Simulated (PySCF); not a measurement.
# CrH₈O₄ (+3): ligand-field states, part 2 of 3

PySCF 2.14.0. Atoms count from 0.

## 6. Ligand-field states: state-averaged CASSCF (angle to the S4 axis at 65°)

The job: settings as JSON, then the geometry in Å.

```
{"job": {"kind": "lf", "basis": {"metal": "x2c-TZVPall", "ligand": "x2c-SVPall"}, "nevpt": true, "reuse": true}, "charge": 3, "metal": "Cr", "open_shell": "d3"}
Cr     0.000000     0.000000     0.000000
O      1.188789     1.188789     0.783957
H      1.009273     2.105289     1.026962
H      2.105289     1.009273     1.026962
O     -1.188789    -1.188789     0.783957
H     -1.009273    -2.105289     1.026962
H     -2.105289    -1.009273     1.026962
O     -1.188789     1.188789    -0.783957
H     -2.105289     1.009273    -1.026962
H     -1.009273     2.105289    -1.026962
O      1.188789    -1.188789    -0.783957
H      2.105289    -1.009273    -1.026962
H      1.009273    -2.105289    -1.026962
```

Method: state-averaged CASSCF of the metal d shell, SC-NEVPT2 on the averaged canonical orbitals, state-interaction spin-orbit coupling.

Log:

```text
basis functions 144, electrons 61, active (3e, 5o)
start from the orbitals of the previous structure
stage 1: DIIS on the effective Fock matrix, level shift 0.30
cycle   1  E = -1351.3048918276  dE = -1.351e+03  max|g| = 1.263e+00
cycle   2  E = -1352.3701986965  dE = -1.065e+00  max|g| = 3.383e-01
cycle   3  E = -1352.4515092743  dE = -8.131e-02  max|g| = 8.315e-02
cycle   4  E = -1352.4595847746  dE = -8.076e-03  max|g| = 5.197e-02
cycle   5  E = -1352.4626893035  dE = -3.105e-03  max|g| = 1.777e-02
cycle   6  E = -1352.4633924695  dE = -7.032e-04  max|g| = 1.062e-02
cycle   7  E = -1352.4635406442  dE = -1.482e-04  max|g| = 5.780e-03
cycle   8  E = -1352.4635777735  dE = -3.713e-05  max|g| = 6.548e-03
cycle   9  E = -1352.4635973372  dE = -1.956e-05  max|g| = 4.355e-03
cycle  10  E = -1352.4636054091  dE = -8.072e-06  max|g| = 2.244e-03
cycle  11  E = -1352.4636073310  dE = -1.922e-06  max|g| = 1.543e-03
cycle  12  E = -1352.4636079796  dE = -6.486e-07  max|g| = 1.301e-03
cycle  13  E = -1352.4636081964  dE = -2.168e-07  max|g| = 1.334e-03
cycle  14  E = -1352.4636084253  dE = -2.289e-07  max|g| = 1.146e-03
cycle  15  E = -1352.4636085673  dE = -1.421e-07  max|g| = 1.028e-03
cycle  16  E = -1352.4636086796  dE = -1.122e-07  max|g| = 9.054e-04
cycle  17  E = -1352.4636086939  dE = -1.427e-08  max|g| = 8.829e-04
cycle  18  E = -1352.4636088696  dE = -1.757e-07  max|g| = 5.542e-04
cycle  19  E = -1352.4636088773  dE = -7.715e-09  max|g| = 5.478e-04
cycle  20  E = -1352.4636089006  dE = -2.331e-08  max|g| = 5.525e-04
cycle  21  E = -1352.4636088931  dE =  7.528e-09  max|g| = 6.036e-04
cycle  22  E = -1352.4636088536  dE =  3.953e-08  max|g| = 7.035e-04
cycle  23  E = -1352.4636087847  dE =  6.884e-08  max|g| = 8.237e-04
cycle  24  E = -1352.4636086885  dE =  9.621e-08  max|g| = 9.793e-04
cycle  25  E = -1352.4636085416  dE =  1.469e-07  max|g| = 1.163e-03
cycle  26  E = -1352.4636083544  dE =  1.871e-07  max|g| = 1.348e-03
stage 2: quasi-Newton rotations from the point of smallest gradient
cycle  28  E = -1352.4636090700  dE = -1.927e-07  max|g| = 1.503e-04
cycle  29  E = -1352.4636090913  dE = -2.137e-08  max|g| = 3.418e-05
cycle  30  E = -1352.4636090920  dE = -6.341e-10  max|g| = 8.429e-06
converged average energy = -1352.4636090920

 mult deg   label        CASSCF/cm-1   NEVPT2/cm-1
   4   2   4E                  0.0           0.0
   4   1   4B2              2575.2        2951.0
   2   1   2A1             11924.2        8735.5
   4   1   4A2              7852.1        9204.5
   2   1   2B1             14216.4       12233.5
   2   2   2E              16121.9       13935.2
   2   2   2E              17176.2       15464.9
   4   2   4E              14843.6       17202.7
   2   1   2A1             19871.1       18570.5
   2   1   2B2             20364.8       19225.9
   4   1   4A2             21217.0       19581.0
   2   2   2E              22745.2       20289.4
   2   1   2A2             21826.6       20546.8
   4   1   4B1             19686.4       22811.4
   2   1   2B1             26491.3       24672.3
   4   2   4E              27267.3       26209.0
   2   1   2A2             27259.4       27055.8
   2   1   2A2             27955.5       27291.1
   2   2   2E              29669.3       29365.2
   2   1   2B2             31299.4       30245.3
   2   1   2B2             32472.7       31836.7
   2   2   2E              32366.1       32038.9
   2   2   2E              34488.7       34871.4
   2   1   2A2             36025.4       35774.3
   2   1   2A1             35998.7       36525.5
   2   1   2B1             37139.5       37045.3
   2   1   2B2             44897.6       40941.3
   2   1   2B1             44665.6       41314.8
   2   2   2E              44868.6       41349.8
   2   2   2E              41685.4       41492.2
   2   1   2A2             45591.9       43102.4
   2   1   2A1             42963.4       43237.4
   2   2   2E              47325.0       43997.7
   2   1   2A1             65360.9       59141.4
   2   1   2B2             68827.6       62084.0
   2   2   2E              69717.4       64761.9
   2   1   2B1             72812.8       66574.0

spin-orbit levels / cm-1
      0.00  x2  4E 0.99
    108.30  x2  4E 1.00
    209.77  x2  4E 0.99
    318.98  x2  4E 1.00
   3132.03  x2  4B2 0.99
   3153.03  x2  4B2 0.99
   8793.56  x2  2A1 0.84 4A2 0.16
   9374.80  x2  4A2 1.00
   9482.79  x2  4A2 0.84 2A1 0.16
  12403.99  x2  2B1 0.99
  14031.14  x2  2E 0.99
  14161.52  x2  2E 0.99
  15596.54  x2  2E 0.99
  15692.29  x2  2E 1.00
  17304.42  x2  4E 0.99
  17376.54  x2  4E 0.99
  17414.15  x2  4E 0.99
  17435.22  x2  4E 0.99
  18728.95  x2  2A1 0.98
  19395.99  x2  2B2 0.96
  19649.61  x2  4A2 0.87 2E 0.10
  19718.98  x2  4A2 0.94 2E 0.05
  20486.37  x2  2E 0.93 4A2 0.05
  20603.71  x2  2E 0.87 4A2 0.11
  20734.37  x2  2A2 0.99
  22993.12  x2  4B1 1.00
  23020.30  x2  4B1 0.99
  24862.88  x2  2B1 0.99
  26234.63  x2  4E 0.95 2A2 0.04
  26357.28  x2  4E 0.99
```

Wall time 6.5 s (1 thread of Arm Neoverse V2, shared host); peak memory 0.3 GiB.

Key values:

```
             quantity     value
spin-orbit constant ζ  249 cm⁻¹
```

Powder susceptibility:

```
T (K)  χT (cm³ K/mol)  μ(eff)
    2           0.507    2.01
   20           0.648    2.28
  100           1.125    3.00
  300           1.607    3.58
```

## 7. Ligand-field states: state-averaged CASSCF (angle to the S4 axis at 72°)

The job: settings as JSON, then the geometry in Å.

```
{"job": {"kind": "lf", "basis": {"metal": "x2c-TZVPall", "ligand": "x2c-SVPall"}, "nevpt": true, "reuse": true}, "charge": 3, "metal": "Cr", "open_shell": "d3"}
Cr     0.000000     0.000000     0.000000
O      1.247485     1.247485     0.573227
H      1.086164     2.182179     0.750911
H      2.182179     1.086164     0.750911
O     -1.247485    -1.247485     0.573227
H     -1.086164    -2.182179     0.750911
H     -2.182179    -1.086164     0.750911
O     -1.247485     1.247485    -0.573227
H     -2.182179     1.086164    -0.750911
H     -1.086164     2.182179    -0.750911
O      1.247485    -1.247485    -0.573227
H      2.182179    -1.086164    -0.750911
H      1.086164    -2.182179    -0.750911
```

Method: state-averaged CASSCF of the metal d shell, SC-NEVPT2 on the averaged canonical orbitals, state-interaction spin-orbit coupling.

Log:

```text
basis functions 144, electrons 61, active (3e, 5o)
start from the orbitals of the previous structure
stage 1: DIIS on the effective Fock matrix, level shift 0.30
cycle   1  E = -1350.3366463855  dE = -1.350e+03  max|g| = 1.303e+00
cycle   2  E = -1352.2772682221  dE = -1.941e+00  max|g| = 3.684e-01
cycle   3  E = -1352.4282240285  dE = -1.510e-01  max|g| = 1.216e-01
cycle   4  E = -1352.4426185329  dE = -1.439e-02  max|g| = 9.297e-02
cycle   5  E = -1352.4494307660  dE = -6.812e-03  max|g| = 4.397e-02
cycle   6  E = -1352.4518053870  dE = -2.375e-03  max|g| = 1.844e-02
cycle   7  E = -1352.4520898362  dE = -2.844e-04  max|g| = 9.531e-03
cycle   8  E = -1352.4521476031  dE = -5.777e-05  max|g| = 1.299e-02
cycle   9  E = -1352.4521805740  dE = -3.297e-05  max|g| = 1.110e-02
cycle  10  E = -1352.4522080406  dE = -2.747e-05  max|g| = 8.103e-03
cycle  11  E = -1352.4522205088  dE = -1.247e-05  max|g| = 6.254e-03
cycle  12  E = -1352.4522231343  dE = -2.626e-06  max|g| = 5.860e-03
cycle  13  E = -1352.4522212703  dE =  1.864e-06  max|g| = 6.221e-03
cycle  14  E = -1352.4522216694  dE = -3.990e-07  max|g| = 6.081e-03
cycle  15  E = -1352.4522221237  dE = -4.543e-07  max|g| = 5.900e-03
cycle  16  E = -1352.4522246761  dE = -2.552e-06  max|g| = 5.485e-03
cycle  17  E = -1352.4522241441  dE =  5.321e-07  max|g| = 5.622e-03
cycle  18  E = -1352.4522207887  dE =  3.355e-06  max|g| = 6.160e-03
cycle  19  E = -1352.4522158571  dE =  4.932e-06  max|g| = 6.778e-03
cycle  20  E = -1352.4522077365  dE =  8.121e-06  max|g| = 7.680e-03
cycle  21  E = -1352.4521951504  dE =  1.259e-05  max|g| = 8.765e-03
cycle  22  E = -1352.4521789755  dE =  1.617e-05  max|g| = 9.657e-03
cycle  23  E = -1352.4521553311  dE =  2.364e-05  max|g| = 1.084e-02
cycle  24  E = -1352.4521218803  dE =  3.345e-05  max|g| = 1.228e-02
cycle  25  E = -1352.4520761229  dE =  4.576e-05  max|g| = 1.377e-02
cycle  26  E = -1352.4520098420  dE =  6.628e-05  max|g| = 1.608e-02
stage 2: quasi-Newton rotations from the point of smallest gradient
cycle  28  E = -1352.4522358159  dE = -1.114e-05  max|g| = 1.152e-03
cycle  29  E = -1352.4522374526  dE = -1.637e-06  max|g| = 6.385e-04
cycle  30  E = -1352.4522377037  dE = -2.511e-07  max|g| = 1.101e-04
cycle  31  E = -1352.4522377118  dE = -8.084e-09  max|g| = 2.061e-05
cycle  32  E = -1352.4522377125  dE = -6.448e-10  max|g| = 9.826e-06
converged average energy = -1352.4522377125

 mult deg   label        CASSCF/cm-1   NEVPT2/cm-1
   4   2   4E                  0.0           0.0
   4   1   4B2               989.7        1782.6
   2   1   2A1             13859.5       10866.2
   4   1   4A2              9829.6       10938.5
   2   1   2B1             15148.5       12966.6
   2   2   2E              16347.8       14674.6
   2   2   2E              17109.3       15288.4
   2   1   2A1             18617.8       17585.0
   2   1   2B2             19488.7       18638.7
   2   1   2A2             20674.4       19770.7
   2   2   2E              22821.7       20408.6
   4   1   4A2             22297.6       21407.4
   4   2   4E              18438.3       21438.0
   2   1   2B1             25025.0       23303.7
   4   1   4B1             21664.8       25576.6
   2   1   2A2             26871.2       26305.6
   2   2   2E              27724.9       27338.1
   2   1   2B2             30627.8       28905.1
   4   2   4E              31200.8       30854.5
   2   1   2A2             32995.3       33209.5
   2   2   2E              34716.4       34651.2
   2   1   2B2             35610.4       35933.1
   2   1   2B1             37934.0       37487.5
   2   1   2A1             37190.4       37857.0
   2   2   2E              37923.4       38979.8
   2   1   2A2             39389.5       39975.2
   2   1   2B1             45512.6       43279.2
   2   2   2E              47184.1       44641.4
   2   2   2E              45727.4       45111.3
   2   1   2B2             48841.8       46188.4
   2   1   2A2             48242.7       46290.8
   2   2   2E              50636.3       47969.7
   2   1   2A1             48549.2       48329.8
   2   1   2A1             67882.4       63796.0
   2   1   2B2             72646.5       66311.4
   2   2   2E              74712.2       71712.1
   2   1   2B1             81556.5       76845.3

spin-orbit levels / cm-1
      0.00  x2  4E 0.99
    115.02  x2  4E 0.99
    219.42  x2  4E 0.99
    341.19  x2  4E 1.00
   1987.67  x2  4B2 0.99
   2015.77  x2  4B2 0.98
  10864.64  x2  2A1 0.60 4A2 0.40
  11119.26  x2  4A2 1.00
  11299.66  x2  4A2 0.60 2A1 0.40
  13150.09  x2  2B1 0.99
  14788.69  x2  2E 0.99
  14924.35  x2  2E 0.99
  15427.69  x2  2E 1.00
  15550.36  x2  2E 1.00
  17766.01  x2  2A1 0.99
  18828.15  x2  2B2 0.99
  19955.09  x2  2A2 0.98
  20528.49  x2  2E 0.92 4A2 0.06
  20569.95  x2  2E 0.96
  21495.34  x2  4A2 0.56 4E 0.43
  21526.77  x2  4E 0.68 4A2 0.30
  21562.04  x2  4E 0.94 4A2 0.04
  21682.60  x2  4E 0.97
  21748.64  x2  4A2 0.59 4E 0.36 2E 0.05
  21803.41  x2  4E 0.59 4A2 0.40
  23531.84  x2  2B1 0.99
  25770.02  x2  4B1 0.99
  25795.94  x2  4B1 0.99
  26492.98  x2  2A2 1.00
  27479.14  x2  2E 0.99
```

It took 6.7 s on 1 thread of Arm Neoverse V2, shared host; peak memory 0.3 GiB.

From this job:

| quantity | value |
| --- | --- |
| spin-orbit constant ζ | 252 cm⁻¹ |

Powder susceptibility:

```csv
T (K),χT (cm³ K/mol),μ(eff)
2,0.522,2.04
20,0.636,2.25
100,1.057,2.91
300,1.559,3.53
```

## 8. Ligand-field states: state-averaged CASSCF (angle to the S4 axis at 80°)

The job: settings as JSON, then the geometry in Å.

```
{"job": {"kind": "lf", "basis": {"metal": "x2c-TZVPall", "ligand": "x2c-SVPall"}, "nevpt": true, "reuse": true}, "charge": 3, "metal": "Cr", "open_shell": "d3"}
Cr     0.000000     0.000000     0.000000
O      1.291756     1.291756     0.322117
H      1.144157     2.240173     0.421965
H      2.240173     1.144157     0.421965
O     -1.291756    -1.291756     0.322117
H     -1.144157    -2.240173     0.421965
H     -2.240173    -1.144157     0.421965
O     -1.291756     1.291756    -0.322117
H     -2.240173     1.144157    -0.421965
H     -1.144157     2.240173    -0.421965
O      1.291756    -1.291756    -0.322117
H      2.240173    -1.144157    -0.421965
H      1.144157    -2.240173    -0.421965
```

Level: state-averaged CASSCF of the metal d shell, SC-NEVPT2 on the averaged canonical orbitals, state-interaction spin-orbit coupling.

Log:

```text
basis functions 144, electrons 61, active (3e, 5o)
start from the orbitals of the previous structure
stage 1: DIIS on the effective Fock matrix, level shift 0.30
cycle   1  E = -1349.7526324447  dE = -1.350e+03  max|g| = 1.385e+00
cycle   2  E = -1352.2068142851  dE = -2.454e+00  max|g| = 4.190e-01
cycle   3  E = -1352.4033753028  dE = -1.966e-01  max|g| = 1.613e-01
cycle   4  E = -1352.4233667312  dE = -1.999e-02  max|g| = 1.213e-01
cycle   5  E = -1352.4335098514  dE = -1.014e-02  max|g| = 5.504e-02
cycle   6  E = -1352.4366520225  dE = -3.142e-03  max|g| = 1.803e-02
cycle   7  E = -1352.4370026647  dE = -3.506e-04  max|g| = 1.000e-02
cycle   8  E = -1352.4371396432  dE = -1.370e-04  max|g| = 1.138e-02
cycle   9  E = -1352.4371537117  dE = -1.407e-05  max|g| = 1.065e-02
cycle  10  E = -1352.4371810774  dE = -2.737e-05  max|g| = 9.097e-03
cycle  11  E = -1352.4371958752  dE = -1.480e-05  max|g| = 7.771e-03
cycle  12  E = -1352.4372018799  dE = -6.005e-06  max|g| = 7.111e-03
cycle  13  E = -1352.4372020251  dE = -1.452e-07  max|g| = 7.101e-03
cycle  14  E = -1352.4372083854  dE = -6.360e-06  max|g| = 6.148e-03
cycle  15  E = -1352.4372089579  dE = -5.725e-07  max|g| = 6.326e-03
cycle  16  E = -1352.4372050160  dE =  3.942e-06  max|g| = 6.712e-03
cycle  17  E = -1352.4372027603  dE =  2.256e-06  max|g| = 7.059e-03
cycle  18  E = -1352.4371991538  dE =  3.607e-06  max|g| = 7.644e-03
cycle  19  E = -1352.4371906347  dE =  8.519e-06  max|g| = 9.020e-03
cycle  20  E = -1352.4371783289  dE =  1.231e-05  max|g| = 1.052e-02
cycle  21  E = -1352.4371573018  dE =  2.103e-05  max|g| = 1.261e-02
cycle  22  E = -1352.4371199630  dE =  3.734e-05  max|g| = 1.568e-02
cycle  23  E = -1352.4370527351  dE =  6.723e-05  max|g| = 1.999e-02
cycle  24  E = -1352.4369238483  dE =  1.289e-04  max|g| = 2.633e-02
cycle  25  E = -1352.4367036654  dE =  2.202e-04  max|g| = 3.450e-02
cycle  26  E = -1352.4363024090  dE =  4.013e-04  max|g| = 4.575e-02
stage 2: quasi-Newton rotations from the point of smallest gradient
cycle  28  E = -1352.4372266885  dE = -1.830e-05  max|g| = 1.660e-03
cycle  29  E = -1352.4372300125  dE = -3.324e-06  max|g| = 6.679e-04
cycle  30  E = -1352.4372303509  dE = -3.384e-07  max|g| = 1.077e-04
cycle  31  E = -1352.4372303694  dE = -1.842e-08  max|g| = 3.319e-05
cycle  32  E = -1352.4372303707  dE = -1.362e-09  max|g| = 1.188e-05
cycle  33  E = -1352.4372303709  dE = -1.401e-10  max|g| = 1.759e-06
converged average energy = -1352.4372303709

 mult deg   label        CASSCF/cm-1   NEVPT2/cm-1
   4   2   4E                  0.0           0.0
   4   1   4B2              -559.8         665.5
   4   1   4A2              9486.2       10010.9
   2   1   2A1             15446.1       12864.9
   2   1   2B1             16070.3       13748.8
   2   2   2E              16362.7       15018.2
   2   2   2E              17076.4       15350.6
   2   1   2A1             17491.5       16527.6
   2   1   2B2             18331.4       17837.5
   2   1   2A2             19183.6       18733.6
   2   2   2E              22572.1       20495.3
   2   1   2B1             23618.1       21922.5
   2   1   2A2             25535.8       24786.3
   2   2   2E              25667.3       25012.5
   4   2   4E              21676.2       25274.0
   4   1   4A2             25569.9       25747.1
   2   1   2B2             28802.9       27108.0
   4   1   4B1             23394.6       28100.5
   4   2   4E              34796.4       35192.9
   2   2   2E              36608.3       36298.4
   2   1   2B1             38130.1       37165.3
   2   1   2A1             37914.5       38640.0
   2   1   2A2             37960.8       38754.2
   2   1   2B2             39628.9       40198.7
   2   2   2E              41118.2       42865.1
   2   1   2A2             42660.4       44259.9
   2   1   2B1             46350.0       45512.9
   2   2   2E              48132.0       46105.1
   2   2   2E              50268.6       49912.2
   2   1   2A2             51495.7       49920.2
   2   1   2A1             51848.8       50655.1
   2   1   2B2             52394.6       50920.2
   2   2   2E              53985.5       52220.9
   2   1   2B2             76542.0       70701.7
   2   1   2A1             72581.4       71135.4
   2   2   2E              80226.2       79079.7
   2   1   2B1             90217.4       86941.3

spin-orbit levels / cm-1
      0.00  x2  4E 0.92 4B2 0.08
    138.84  x2  4E 0.98
    229.36  x2  4E 0.92 4B2 0.08
    388.20  x2  4E 1.00
    946.40  x2  4B2 0.92 4E 0.08
    993.71  x2  4B2 0.90 4E 0.10
  10231.29  x2  4A2 0.99
  10232.98  x2  4A2 1.00
  13075.24  x2  2A1 0.98
  13968.01  x2  2B1 0.99
  15182.08  x2  2E 0.99
  15297.90  x2  2E 0.99
  15533.50  x2  2E 0.99
  15666.76  x2  2E 0.99
  16757.03  x2  2A1 1.00
  18081.96  x2  2B2 0.99
  18970.59  x2  2A2 0.99
  20645.58  x2  2E 0.96 2B1 0.04
  20754.88  x2  2E 0.99
  22216.40  x2  2B1 0.96 2E 0.04
  25010.17  x2  2A2 0.94 2E 0.05
  25217.35  x2  2E 0.92 4E 0.07
  25262.99  x2  2E 0.88 2A2 0.05 4E 0.05
  25412.60  x2  4E 0.94 2E 0.03
  25471.96  x2  4E 0.92 2E 0.04 4A2 0.04
  25475.21  x2  4E 0.82 4A2 0.11 2E 0.06
  25558.11  x2  4E 0.99
  26024.27  x2  4A2 0.94 4E 0.05
  26063.30  x2  4A2 0.87 4E 0.13
  27362.17  x2  2B2 0.98
```

Run time: 6.8 s. Hardware: 1 thread of Arm Neoverse V2, shared host; peak memory 0.3 GiB.

In short:

| quantity | value |
| --- | --- |
| spin-orbit constant ζ | 255 cm⁻¹ |

Powder susceptibility:

```
T (K)  χT (cm³ K/mol)  μ(eff)
    2           0.568    2.13
   20           0.612    2.21
  100           0.877    2.65
  300           1.429    3.38
```

(Continued in part 3 of 3.)
